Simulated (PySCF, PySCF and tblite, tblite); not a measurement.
# CF3CH(OH)CH3 (C3H5F3O): conformers and averaged spectra, part 2 of 2

PySCF and tblite. Atoms count from 0. The steps go on from the part before.

### 8 Couplings, conformer 2: B3LYP/pcJ-1+6-31G*

The job: settings as JSON, then the geometry in Å.

```
{"job": {"xc": "B3LYP", "basis": {"default": "6-31G*", "H": "pcJ-1", "F": "pcJ-1"}, "nuclei": ["H", "F", "P", "Si", "B"], "kind": "j"}, "charge": 0, "multiplicity": 1}
C     -1.326685    -0.475901     0.104739
C     -0.133563     0.385034    -0.288978
O     -0.175162     1.579382     0.437400
C      1.176337    -0.365743     0.000389
F      2.241913     0.419585    -0.253631
F      1.291371    -0.765537     1.268360
F      1.309902    -1.453619    -0.770965
H     -2.240156     0.064190    -0.123654
H     -1.295146    -0.671459     1.173367
H     -1.310997    -1.414894    -0.440970
H     -0.136281     0.576712    -1.375647
H      0.599664     2.121564     0.243563
```

What it wrote:

```text
coarse grid: 10704 points
cycle   1  E = -491.8936713394  dE =  1.015e+00  |g| = 1.110e+00  |ddm| = 2.892e+00
cycle   2  E = -491.5939290604  dE =  2.997e-01  |g| = 1.769e+00  |ddm| = 1.723e+00
cycle   3  E = -492.1014946764  dE = -5.076e-01  |g| = 8.469e-02  |ddm| = 1.129e+00
cycle   4  E = -492.1025144696  dE = -1.020e-03  |g| = 5.444e-02  |ddm| = 1.071e-01
cycle   5  E = -492.1031774621  dE = -6.630e-04  |g| = 8.149e-03  |ddm| = 4.300e-02
cycle   6  E = -492.1031868356  dE = -9.374e-06  |g| = 3.576e-03  |ddm| = 6.442e-03
cycle   7  E = -492.1031888262  dE = -1.991e-06  |g| = 5.230e-04  |ddm| = 2.381e-03
final grid: 106504 points
cycle   8  E = -492.0988694272  dE = -1.320e-04  |g| = 7.473e-03  |ddm| = 1.755e-02
cycle   9  E = -492.0988608022  dE =  8.625e-06  |g| = 1.038e-02  |ddm| = 1.112e-02
cycle  10  E = -492.0988795805  dE = -1.878e-05  |g| = 6.715e-04  |ddm| = 6.335e-03
cycle  11  E = -492.0988796353  dE = -5.476e-08  |g| = 3.593e-04  |ddm| = 6.283e-04
cycle  12  E = -492.0988796621  dE = -2.682e-08  |g| = 3.596e-05  |ddm| = 2.545e-04
cycle  13  E = -492.0988796623  dE = -1.820e-10  |g| = 1.748e-05  |ddm| = 3.421e-05
converged SCF energy = -492.0988796623

Indirect spin-spin couplings (Hz)
  i      j    bonds     total        FC       PSO       DSO        SD
  4 F    5 F    2     60.094    40.934   -32.031    -0.223    51.415
  4 F    6 F    2     85.297    42.535   -10.657    -0.262    53.681
  4 F    7 H    4      5.145     5.319     1.202    -1.480     0.105
  4 F    8 H    4     -0.989    -0.640     1.022    -1.334    -0.037
  4 F    9 H    4     -1.623    -0.939     0.705    -1.376    -0.014
  4 F   10 H    3      1.198     0.289     1.083     0.223    -0.397
  4 F   11 H    4     -0.897    -0.837    -1.673     2.066    -0.453
  5 F    6 F    2     62.223    36.069   -25.154    -0.283    51.590
  5 F    7 H    4      0.261     0.637     1.008    -1.252    -0.131
  5 F    8 H    4      1.976     1.844    -1.106     1.460    -0.222
  5 F    9 H    4      0.315    -0.025     0.740    -0.175    -0.224
  5 F   10 H    3     17.207    17.858     1.328    -2.043     0.065
  6 F    7 H    4     -0.415    -0.039     0.917    -1.172    -0.121
  6 F    8 H    4      0.257     0.083     0.891    -0.504    -0.213
  6 F    9 H    4      3.004     3.136    -1.199     1.305    -0.237
  6 F   10 H    3     -1.033    -1.223     0.318     0.487    -0.616
  6 F   11 H    4     -1.680    -0.378     0.426    -1.501    -0.227
  7 H    8 H    2    -14.285   -13.842     1.867    -2.310         -
  7 H    9 H    2    -14.513   -13.999     1.974    -2.488         -
  7 H   10 H    3      4.755     4.808     0.083    -0.136         -
  7 H   11 H    4     -0.909    -0.106     1.663    -2.467         -
  8 H    9 H    2    -13.859   -13.383     1.774    -2.250         -
  8 H   10 H    3     12.565    13.471     1.681    -2.586         -
  8 H   11 H    4     -1.112    -0.326     1.594    -2.381         -
  9 H   10 H    3      2.197     2.190    -0.044     0.051         -
  9 H   11 H    4      3.364     4.133     1.702    -2.471         -
 10 H   11 H    3      0.849     0.998     0.385    -0.534         -
```

It took 26 s on 1 thread of Intel Xeon Platinum 8375C at 2.90GHz, shared host; peak memory 0.81 GiB.

This run: HOMO -8.13 eV, LUMO 0.98 eV; dipole 1.64 D.

### 9 Averages: properties at PBE0/pcSseg-1

The job: settings as JSON, then the geometry in Å.

```
{"job": {"study": "conf", "smiles": "C[C@@H](O)C(F)(F)F", "search": {"seed": 4162, "n_embed": 60, "ff_keep": 14, "window": 3.0, "nmax": 10, "temps": [220, 260, 298.15, 340, 380], "t_ref": 298.15, "order": 0.0005}, "level": {"nmr": {"xc": "PBE0", "basis": "pcSseg-1"}, "sp": {"xc": "r2SCAN", "basis": "def2-TZVP"}, "j": {"xc": "B3LYP", "basis": {"default": "6-31G*", "H": "pcJ-1", "F": "pcJ-1"}, "nuclei": ["H", "F", "P", "Si", "B"]}}, "kind": "conf"}, "charge": 0, "multiplicity": 1}
C     -1.326685    -0.475901     0.104739
C     -0.133563     0.385034    -0.288978
O     -0.175162     1.579382     0.437400
C      1.176337    -0.365743     0.000389
F      2.241913     0.419585    -0.253631
F      1.291371    -0.765537     1.268360
F      1.309902    -1.453619    -0.770965
H     -2.240156     0.064190    -0.123654
H     -1.295146    -0.671459     1.173367
H     -1.310997    -1.414894    -0.440970
H     -0.136281     0.576712    -1.375647
H      0.599664     2.121564     0.243563
```

What it wrote:

```text
conformer  sym    E(xTB)   E(DFT)   G(298.15 K)  weight  dipole/D
    1     C1      0.000    0.495    0.679   0.2413    2.080
    2     C1      1.075    0.000    0.000   0.7587    1.557

mean shielding (ppm) by class
class atoms           220 K      260 K   298.15 K      340 K      380 K
  0 C  0            169.519     169.43    169.362      169.3    169.252
  1 C  1            114.033    114.043     114.05    114.057    114.062
  2 O  2            295.954    295.636     295.39    295.169    294.996
  3 C  3             51.913     51.916     51.919     51.921     51.923
  4 F  4,5,6        272.288    272.249    272.219    272.191     272.17
  5 H  7,8,9         30.258      30.26     30.262     30.263     30.265
  6 H  10            27.482     27.487     27.491     27.495     27.497
  7 H  11            30.285     30.307     30.324      30.34     30.352
```

The search (ETKDG and KDG, MMFF94s, GFN2-xTB) embedded 60 structures, kept 3 distinct ones after the force field and 2 after xTB; 2 were carried on (window 3.0 kcal/mol at the search's own energies). Energies: r2SCAN/def2-TZVP with D3(BJ).

The conformers at 298 K:

| no. | group | mirror pair | ΔE xTB | ΔE DFT | ΔG | weight (%) | μ (D) | C0–C1–O2–H11 (°) | A, B, C (GHz) |
| --- | --- | --- | --- | --- | --- | --- | --- | --- | --- |
| 1 | C1 | no | 0.00 | 0.49 | 0.68 | 24.1 | 2.08 | 57 | 3.53, 2.41, 1.97 |
| 2 | C1 | no | 1.07 | 0.00 | 0.00 | 75.9 | 1.56 | 177 | 3.54, 2.40, 1.96 |

Energies in kcal/mol. ΔG holds xTB vibrations and rotation, symmetry numbers and mirror pairs.

Weights (%) by temperature:

| no. | 220 K | 260 K | 298 K | 340 K | 380 K |
| --- | --- | --- | --- | --- | --- |
| 2 | 81.7 | 78.4 | 75.9 | 73.6 | 71.8 |
| 1 | 18.3 | 21.6 | 24.1 | 26.4 | 28.2 |

How the weights hang on the way they are made:

| scheme | 2 | 1 | mean μ (D) |
| --- | --- | --- | --- |
| DFT free energy | 76 | 24 | 1.68 |
| DFT energy, symmetry counted | 70 | 30 | 1.72 |
| DFT energy alone | 70 | 30 | 1.72 |
| xTB energy, symmetry counted | 14 | 86 | 2.01 |
| xTB free energy | 18 | 82 | 1.99 |
| lowest conformer only | 100 | 0 | 1.56 |
| equal weights | 50 | 50 | 1.82 |

Shifts against references run at the same level (¹H TMS 31.72, ¹³C TMS 186.9, ¹⁷O H2O 336.1, ¹⁹F CFCl3 170.9 ppm of shielding), by class of atoms, at 298 K:

| atoms | environment | no. 2 | no. 1 | average | measured |
| --- | --- | --- | --- | --- | --- |
| C3 | CF3 carbon | 135.0 | 134.9 | 135.0 | – |
| C1 | sp3 CH bonded to O | 72.9 | 72.6 | 72.9 | – |
| C0 | methyl carbon | 16.9 | 19.6 | 17.6 | – |
| H10 | hydrogen on an sp3 CH bonded to O | 4.26 | 4.11 | 4.23 | – |
| H7, H8, H9 | hydrogen on a methyl carbon | 1.47 | 1.41 | 1.45 | – |
| H11 | hydrogen on an alcohol oxygen | 1.56 | 0.87 | 1.39 | – |
| O2 | alcohol oxygen | 38.3 | 48.1 | 40.7 | – |
| F4, F5, F6 | fluorine of a CF3 group | -101.6 | -100.4 | -101.3 | -82.4 |

Measured: G. Saielli, R. Bini, A. Bagno, Computational 19F NMR. 2. Organic compounds, RSC Adv. 2014, ESI (exp. from Berger-Braun-Kalinowski 1994 and Everett 1995).

Couplings (Hz, B3LYP/pcJ-1+6-31G*; one pair named for each class), from conformers that hold 100 % of the weight:

| pair | bonds | no. 2 | no. 1 | average |
| --- | --- | --- | --- | --- |
| F4–F5 | 2 | 69.2 | 69.3 | 69.2 |
| H7–H8 | 2 | -14.2 | -14.4 | -14.3 |
| H7–H10 | 3 | 6.5 | 6.6 | 6.5 |
| F4–H10 | 3 | 5.8 | 4.8 | 5.5 |
| H10–H11 | 3 | 0.8 | 16.2 | 4.6 |
| F4–H7 | 4 | 0.9 | 1.1 | 0.9 |
| F4–H11 | 4 | -0.9 | -0.7 | -0.8 |

Effective distances for nuclear Overhauser effects, ⟨r⁻⁶⟩^(−1/6) over all pairs of two classes (Å): H10···H11 2.42; H7···H10 2.61; H7···H11 3.28.

### 10 Outcome

What follows sums up all 2 parts.

```
                           quantity                                                value
                         conformers  2; the first in weight is no. 2 (C1), 76 % at 298 K
            root-mean-square dipole                                               1.70 D
averaged ¹³C shifts (PBE0/pcSseg-1)                                135.0, 72.9, 17.6 ppm
 averaged ¹H shifts (PBE0/pcSseg-1)                                 4.23, 1.45, 1.39 ppm
averaged ¹⁹F shifts (PBE0/pcSseg-1)                                           -101.3 ppm
```

What this shows: At 298 K conformer 2 holds 76 % of the ensemble (82 % at 220 K, 72 % at 380 K). xTB puts no. 1 lowest, DFT no. 2. Among conformers over 5 %, H11 differs by 0.68 ppm, while the average moves by 0.07 ppm from 220 to 380 K. Against 1 measured ¹⁹F shift the average misses by 18.9 ppm, the leading conformer alone by 19.2 ppm. Vibration and solvent are missing from the shifts, so part of that gap is not the functional's. Among vicinal couplings, H10–H11 differs most between the conformers listed (0.8 for no. 2, 16.2 for no. 1; average 4.6 Hz). Protons on O, N, S or Se exchange and bind to solvent, so their values hold for the lone molecule only.
